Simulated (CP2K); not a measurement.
# AlGeNH4O (SMILES [NH2][GeH]1[O][AlH]1) at PBE/DZVP-MOLOPT-SR-GTH (core potential)

What is the energy change on altering one bond length of AlGeNH4O at PBE/DZVP-MOLOPT-SR-GTH (core potential)? 

The results are computed with CP2K 2026.2.

### Step 1. The structure to begin with

AlGeNH4O has 8 atoms, charge 0, and is taken as a singlet. SMILES: `[NH2][GeH]1[O][AlH]1`. The coordinates come from a PBE0-D4/def2-TZVP relaxation. This is one conformer, not always the lowest.

Bond lengths: N1–Ge2 1.822 Å, Ge2–O3 1.896 Å, Ge2–Al4 2.331 Å, O3–Al4 1.699 Å, N1–H5 1.009 Å, N1–H6 1.008 Å, Ge2–H7 1.543 Å, Al4–H8 1.577 Å. Some angles: N1–Ge2–O3 114.7°, N1–Ge2–Al4 126.9°, O3–Ge2–Al4 46.0°, Ge2–O3–Al4 80.7°, Ge2–Al4–O3 53.4°, N1–Ge2–H7 103.9°, O3–Ge2–H7 108.8°, Al4–Ge2–H7 128.4°, Ge2–N1–H5 116.8°, Ge2–N1–H6 117.5°.

### Step 2. A single-point energy at PBE/DZVP-MOLOPT-SR-GTH (core potential)

Contents of molecule.inp:

```
&GLOBAL
    PROJECT molecule
    RUN_TYPE ENERGY
    PRINT_LEVEL MEDIUM
&END GLOBAL
&FORCE_EVAL
    METHOD QUICKSTEP
    &DFT
        BASIS_SET_FILE_NAME BASIS_MOLOPT
        POTENTIAL_FILE_NAME GTH_POTENTIALS
        CHARGE 0
        MULTIPLICITY 1
        &QS
            METHOD GPW
            EPS_DEFAULT 1.0E-10
        &END QS
        # plane-wave cutoff in Ry
        &MGRID
            CUTOFF 400
            REL_CUTOFF 50
            NGRIDS 4
        &END MGRID
        # no periodic images
        &POISSON
            PERIODIC NONE
            POISSON_SOLVER MULTIPOLE
        &END POISSON
        &SCF
            SCF_GUESS ATOMIC
            EPS_SCF 1.0E-06
            MAX_SCF 80
            ADDED_MOS 10
            &DIAGONALIZATION
                ALGORITHM STANDARD
            &END DIAGONALIZATION
            &MIXING
                METHOD BROYDEN_MIXING
                ALPHA 0.3
                NBUFFER 4
            &END MIXING
        &END SCF
        # functional
        &XC
            &XC_FUNCTIONAL PBE
            &END XC_FUNCTIONAL
        &END XC
        # extra output
        &PRINT
            &MOMENTS
                PERIODIC F
                REFERENCE COM
                MAX_MOMENT 1
            &END MOMENTS
            &MO ON
                ENERGIES T
                OCCUPATION_NUMBERS T
                NDIGITS 6
                &EACH
                    QS_SCF 0
                &END EACH
                ADD_LAST NUMERIC
            &END MO
            &HIRSHFELD OFF
            &END HIRSHFELD
        &END PRINT
    &END DFT
    &SUBSYS
        # box in angstrom
        &CELL
            ABC [angstrom] 9.9 12.5 10.2
            PERIODIC NONE
        &END CELL
        &COORD
            N     -1.000700     1.330400     0.514400
            Ge     0.239100     0.000100     0.626900
            O      1.177500    -0.346000    -0.983500
            Al     0.431500    -1.856900    -0.769100
            H     -0.662600     2.276400     0.611900
            H     -1.682100     1.271200    -0.226100
            H      1.237900     0.511900     1.685400
            H      0.351700    -3.244100    -1.515600
        &END COORD
        &TOPOLOGY
            &CENTER_COORDINATES
            &END CENTER_COORDINATES
        &END TOPOLOGY
        &KIND N
            BASIS_SET DZVP-MOLOPT-SR-GTH-q5
            POTENTIAL GTH-PBE-q5
        &END KIND
        &KIND Ge
            BASIS_SET DZVP-MOLOPT-SR-GTH-q4
            POTENTIAL GTH-PBE-q4
        &END KIND
        &KIND O
            BASIS_SET DZVP-MOLOPT-SR-GTH-q6
            POTENTIAL GTH-PBE-q6
        &END KIND
        &KIND Al
            BASIS_SET DZVP-MOLOPT-SR-GTH-q3
            POTENTIAL GTH-PBE-q3
        &END KIND
        &KIND H
            BASIS_SET DZVP-MOLOPT-SR-GTH-q1
            POTENTIAL GTH-PBE-q1
        &END KIND
    &END SUBSYS
&END FORCE_EVAL
```

Launch:

```console
$ OMP_NUM_THREADS=1 cp2k.psmp -i molecule.inp -o molecule.out
```

The log of the run:

```text
CP2K| version string:                                       CP2K version 2026.2
[...]
 GLOBAL| Method name                                                        CP2K
[...]
 GLOBAL| Run type                                                         ENERGY
[...]
 DFT| Spin restricted Kohn-Sham (RKS) calculation                            RKS
 DFT| Multiplicity                                                             1
[...]
 DFT| Charge                                                                   0
[...]
 FUNCTIONAL| PBE:
 QS| Method:                                                                 GPW
[...]
 QS| Density cutoff [a.u.]:                                                200.0
[...]
 QS| Relative density cutoff [a.u.]:                                        25.0
[...]
                             - Atoms:                                          8
[...]
                             - Spherical basis functions:                     72
[...]
 Number of electrons:                                                         22
[...]
     1 NoMix/Diag. 0.30E+00    1.7     0.90133330       -33.7157796590 -3.37E+01
[...]
    25 Broy./Diag. 0.30E+00    2.0     0.00000037       -34.2738740891  4.35E-06
  *** SCF run converged in    25 steps ***
[...]
  Overlap energy of the core charge distribution:               0.00000088910569
  Self energy of the core charge distribution:                -86.01898179040690
  Core Hamiltonian energy:                                     24.38838205477883
  Hartree energy:                                              36.76300898538396
  Exchange-correlation energy:                                 -9.40628422792007
  Total energy:                                               -34.27387408905849
[...]
                     Mulliken Population Analysis
 #  Atom  Element  Kind  Atomic population                           Net charge
       1     N        1          5.424341                             -0.424341
       2     Ge       2          3.515597                              0.484403
       3     O        3          6.568850                             -0.568850
       4     Al       4          2.847213                              0.152787
       5     H        5          0.892117                              0.107883
       6     H        5          0.891658                              0.108342
       7     H        5          0.933438                              0.066562
       8     H        5          0.926786                              0.073214
 # Total charge                             22.000000                  0.000000
[...]
  Dipole moment [Debye]
    X= -0.9044300E+00 Y= -0.1018333E+01 Z=  0.1146236E+00  Total=      1.3667969
 ENERGY| Total FORCE_EVAL ( QS ) energy [hartree]            -34.273874089058488
[...]
```

Run time: 52 s. Hardware: 1 thread of Arm Neoverse V1, shared host; peak memory 1.4 GiB.

### Step 3. The distorted shape at the same level

Contents of mol.inp:

```
&GLOBAL
    PROJECT_NAME mol
    RUN_TYPE ENERGY
    PRINT_LEVEL MEDIUM
&END GLOBAL

&FORCE_EVAL
    METHOD Quickstep
    &DFT
        BASIS_SET_FILE_NAME BASIS_MOLOPT
        POTENTIAL_FILE_NAME GTH_POTENTIALS
        CHARGE 0
        MULTIPLICITY 1
        &QS
            METHOD GPW
            EPS_DEFAULT 1.0E-10
        &END QS
        &MGRID
            CUTOFF 400
            REL_CUTOFF 50
            NGRIDS 4
        &END MGRID
        &POISSON
            PERIODIC NONE
            POISSON_SOLVER MULTIPOLE
        &END POISSON
        &SCF
            SCF_GUESS ATOMIC
            EPS_SCF 1.0E-06
            MAX_SCF 150
            ADDED_MOS 10
            &DIAGONALIZATION
                ALGORITHM STANDARD
            &END DIAGONALIZATION
            &MIXING
                METHOD BROYDEN_MIXING
                ALPHA 0.3
                NBUFFER 8
            &END MIXING
        &END SCF
        &XC
            &XC_FUNCTIONAL PBE
            &END XC_FUNCTIONAL
        &END XC
        &PRINT
            &MOMENTS
                PERIODIC F
                REFERENCE COM
                MAX_MOMENT 1
            &END MOMENTS
            &MO ON
                ENERGIES T
                OCCUPATION_NUMBERS T
                NDIGITS 6
                &EACH
                    QS_SCF 0
                &END EACH
                ADD_LAST NUMERIC
            &END MO
            &HIRSHFELD OFF
            &END HIRSHFELD
        &END PRINT
    &END DFT
    &SUBSYS
        &CELL
            ABC [angstrom] 9.9 13 10.2
            PERIODIC NONE
        &END CELL
        &COORD
            N      4.171400     8.077743     5.529500
            Ge     5.411200     6.747443     5.642000
            O      6.349600     6.401343     4.031600
            Al     5.603600     4.890443     4.246000
            H      4.678555     9.496757     5.675751
            H      3.490000     8.018543     4.789000
            H      6.410000     7.259243     6.700500
            H      5.523800     3.503243     3.499500
        &END COORD
        &KIND N
            BASIS_SET DZVP-MOLOPT-SR-GTH-q5
            POTENTIAL GTH-PBE-q5
        &END KIND
        &KIND Ge
            BASIS_SET DZVP-MOLOPT-SR-GTH-q4
            POTENTIAL GTH-PBE-q4
        &END KIND
        &KIND O
            BASIS_SET DZVP-MOLOPT-SR-GTH-q6
            POTENTIAL GTH-PBE-q6
        &END KIND
        &KIND Al
            BASIS_SET DZVP-MOLOPT-SR-GTH-q3
            POTENTIAL GTH-PBE-q3
        &END KIND
        &KIND H
            BASIS_SET DZVP-MOLOPT-SR-GTH-q1
            POTENTIAL GTH-PBE-q1
        &END KIND
    &END SUBSYS
&END FORCE_EVAL
```

Launch:

```console
$ OMP_NUM_THREADS=1 cp2k.psmp -i mol.inp > mol.out 2>&1
```

The log of the run, cut to the lines that bear on the results:

```text
CP2K| version string:                                       CP2K version 2026.2
[...]
 GLOBAL| Method name                                                        CP2K
[...]
 GLOBAL| Run type                                                         ENERGY
[...]
 DFT| Spin restricted Kohn-Sham (RKS) calculation                            RKS
 DFT| Multiplicity                                                             1
[...]
 DFT| Charge                                                                   0
[...]
 FUNCTIONAL| PBE:
 QS| Method:                                                                 GPW
[...]
 QS| Density cutoff [a.u.]:                                                200.0
[...]
 QS| Relative density cutoff [a.u.]:                                        25.0
[...]
                             - Atoms:                                          8
[...]
                             - Spherical basis functions:                     72
[...]
 Number of electrons:                                                         22
[...]
     1 NoMix/Diag. 0.30E+00    1.8     0.89270147       -33.6044958364 -3.36E+01
[...]
    23 Broy./Diag. 0.30E+00    2.4     0.00000028       -34.1941642308 -2.10E-06
  *** SCF run converged in    23 steps ***
[...]
  Overlap energy of the core charge distribution:               0.00000078595558
  Self energy of the core charge distribution:                -86.01898179040690
  Core Hamiltonian energy:                                     24.02536194782358
  Hartree energy:                                              37.07144623356011
  Exchange-correlation energy:                                 -9.27199140770644
  Total energy:                                               -34.19416423077407
[...]
                     Mulliken Population Analysis
 #  Atom  Element  Kind  Atomic population                           Net charge
       1     N        1          5.622587                             -0.622587
       2     Ge       2          3.487041                              0.512959
       3     O        3          6.565301                             -0.565301
       4     Al       4          2.848127                              0.151873
[...]
  Dipole moment [Debye]
    X= -0.6959055E+00 Y= -0.9575342E+00 Z=  0.1237773E+00  Total=      1.1901584
 ENERGY| Total FORCE_EVAL ( QS ) energy [hartree]            -34.194164230774071
[...]
```

Run time: 53 s. Hardware: 1 thread of Arm Neoverse V1, shared host; peak memory 1.7 GiB.

### Step 4. What came out

At PBE/DZVP-MOLOPT-SR-GTH (core potential):

```
                                                         quantity         value
                                        first shape: total energy  -34.27387 Eh
                                       first shape: dipole moment        1.37 D
                                         first shape: HOMO energy      -5.01 eV
                                         first shape: LUMO energy      -1.90 eV
                                       first shape: HOMO–LUMO gap       3.12 eV
                                    distorted shape: total energy  -34.19416 Eh
                                   distorted shape: dipole moment        1.19 D
                                     distorted shape: HOMO energy      -5.04 eV
                                     distorted shape: LUMO energy      -2.04 eV
                                   distorted shape: HOMO–LUMO gap       3.00 eV
energy change with the N1–H5 bond stretched from 1.009 to 1.514 Å      2.169 eV
```

**Reading.** With the N1–H5 bond stretched from 1.009 to 1.514 Å the energy rises by 2.17 eV (209 kJ/mol). The first shape isn't relaxed at this level, so the change isn't measured from a minimum.
